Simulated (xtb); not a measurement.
**CH5BClFSi (SMILES B[Si](C)(F)Cl): GFN1-xTB**

Wanted: a structure relaxation of CH5BClFSi. 

Program for the calculation: xtb 6.7.1 later snapshot.

1 further run of the same task is left out (set aside as unsound or not needed).

### 1 The molecule

CH5BClFSi has 10 atoms, charge 0, and is taken as a singlet. As SMILES, `B[Si](C)(F)Cl`. All atoms were displaced at random from a relaxed shape. The run starts from this shape.

Bond lengths: B1–Si2 1.866 Å, Si2–C3 1.778 Å, Si2–F4 1.850 Å, Si2–Cl5 1.822 Å, B1–H6 1.242 Å, C3–H8 1.040 Å, C3–H9 1.128 Å, C3–H10 1.180 Å. Some angles: B1–Si2–C3 110.5°, B1–Si2–F4 108.8°, B1–Si2–Cl5 110.5°, C3–Si2–F4 110.5°, C3–Si2–Cl5 114.1°, F4–Si2–Cl5 102.1°, Si2–B1–H6 132.8°, Si2–C3–H8 115.5°, Si2–C3–H9 95.4°, Si2–C3–H10 113.6°. A long bond or contact: B1–H7 1.493 Å.

### 2 A structure relaxation at GFN1-xTB

coord reads:

```
$coord
     -2.537788801805      1.451800992505      1.046341355205  b
      0.806988644260      0.738599455810      0.183549098485  si
      0.966727193575     -2.033231926530     -1.708822642715  c
      2.664249274065      0.324447078337      3.117065448048  f
      2.301006118389      3.498695638916     -1.234463590912  cl
     -4.367270457578      2.249303211620     -0.190200934444  h
     -3.475319726754      1.229663686555      3.697627108055  h
      0.335785435085     -1.832883162797     -3.559582614651  h
      3.083749576471     -2.240327012528     -1.579962218277  h
      0.394442533993     -3.891607494748     -0.617373524915  h
$end
```

Command:

```
$ xtb coord --opt vtight --gfn 1 > out.txt 2> xtb.err
```

The program printed:

```text
* xtb version 6.7.1
[...]
          :  # basis functions                  42          :
[...]
          :  # electrons                        30          :
[...]
          :  Hamiltonian                  GFN1-xTB          :
[...]
          :  net charge                          0          :
          :  unpaired electrons                  0          :
[...]
   *** convergence criteria satisfied after 10 iterations ***
[...]
   *** GEOMETRY OPTIMIZATION CONVERGED AFTER 30 ITERATIONS ***
[...]
   *** convergence criteria satisfied after 3 iterations ***
[...]
         ::                     SUMMARY                     ::
         :::::::::::::::::::::::::::::::::::::::::::::::::::::
         :: total energy             -17.560309659823 Eh    ::
         :: gradient norm              0.000039434676 Eh/a0 ::
         :: HOMO-LUMO gap              2.822313112599 eV    ::
         ::.................................................::
         :: SCC energy               -17.673829462791 Eh    ::
         :: -> electrostatic           0.016079404062 Eh    ::
         :: repulsion energy           0.117025591759 Eh    ::
         :: dispersion energy         -0.003505788791 Eh    ::
         :: halogen bond corr.         0.000000000000 Eh    ::
         :: add. restraining           0.000000000000 Eh    ::
         :: total charge              -0.000000000000 e     ::
         :::::::::::::::::::::::::::::::::::::::::::::::::::::
[...]
        15        2.0000           -0.4166697             -11.3382 (HOMO)
        16                         -0.3129516              -8.5158 (LUMO)
[...]
     #   Z sym  total        # sym  WBO       # sym  WBO       # sym  WBO
 ---------------------------------------------------------------------------
     1   5      2.987 --     2      0.978     6      0.951     7      0.942
     2  14      4.771 --     5      1.359     4      1.225     3      1.017
                             1      0.978
     3   6      3.959 --     2      1.017     8      0.955    10      0.951
                             9      0.943
     4   9      1.292 --     2      1.225
     5  17      1.469 --     2      1.359
     6   1      0.996 --     1      0.951
     7   1      0.997 --     1      0.942
     8   1      1.001 --     3      0.955
     9   1      0.999 --     3      0.943
    10   1      1.000 --     3      0.951
 ---------------------------------------------------------------------------
[...]
          | TOTAL ENERGY              -17.560309659823 Eh   |
          | GRADIENT NORM               0.000039434676 Eh/α |
          | HOMO-LUMO GAP               2.822313112599 eV   |
           -------------------------------------------------
[...]
```

Standard error:

```text
normal termination of xtb
```

Wall time 0.26 s (1 thread of Arm Neoverse V1, shared host).

Step by step:

| step | energy from the first frame kept (eV) |
| --- | --- |
| 0 | 0.0000 |
| 2 | -2.2920 |
| 4 | -2.4332 |
| 6 | -2.4587 |
| 8 | -2.4616 |
| 10 | -2.4660 |
| 12 | -2.4719 |
| 14 | -2.4743 |
| 16 | -2.4753 |
| 18 | -2.4761 |
| 20 | -2.4764 |
| 22 | -2.4765 |
| 24 | -2.4766 |
| 26 | -2.4766 |
| 28 | -2.4766 |
| 29 | -2.4766 |

After the run. Bond lengths: B1–Si2 1.996 Å, Si2–C3 1.917 Å, Si2–F4 1.600 Å, Si2–Cl5 2.023 Å, B1–H6 1.196 Å, B1–H7 1.197 Å, C3–H8 1.094 Å, C3–H9 1.096 Å, C3–H10 1.095 Å. Some angles: B1–Si2–C3 117.6°, B1–Si2–F4 108.7°, B1–Si2–Cl5 107.8°, C3–Si2–F4 104.4°, C3–Si2–Cl5 110.2°, F4–Si2–Cl5 107.7°, Si2–B1–H6 125.0°, Si2–B1–H7 123.1°, Si2–C3–H8 113.8°, Si2–C3–H9 111.4°.

### 3 Summary of results

At GFN1-xTB:

| quantity | value |
| --- | --- |
| total energy at the end | -17.56031 Eh |
| dipole moment | 1.98 D |
| HOMO energy | -11.34 eV |
| LUMO energy | -8.52 eV |
| HOMO–LUMO gap | 2.82 eV |
| dispersion energy | -9.20 kJ/mol |

At the final geometry: Bond lengths: B1–Si2 1.996 Å, Si2–C3 1.917 Å, Si2–F4 1.600 Å, Si2–Cl5 2.023 Å, B1–H6 1.196 Å, B1–H7 1.197 Å, C3–H8 1.094 Å, C3–H9 1.096 Å, C3–H10 1.095 Å. Some angles: B1–Si2–C3 117.6°, B1–Si2–F4 108.7°, B1–Si2–Cl5 107.8°, C3–Si2–F4 104.4°, C3–Si2–Cl5 110.2°, F4–Si2–Cl5 107.7°, Si2–B1–H6 125.0°, Si2–B1–H7 123.1°, Si2–C3–H8 113.8°, Si2–C3–H9 111.4°. The optimisation took 30 steps and changed the energy by -2.477 eV.
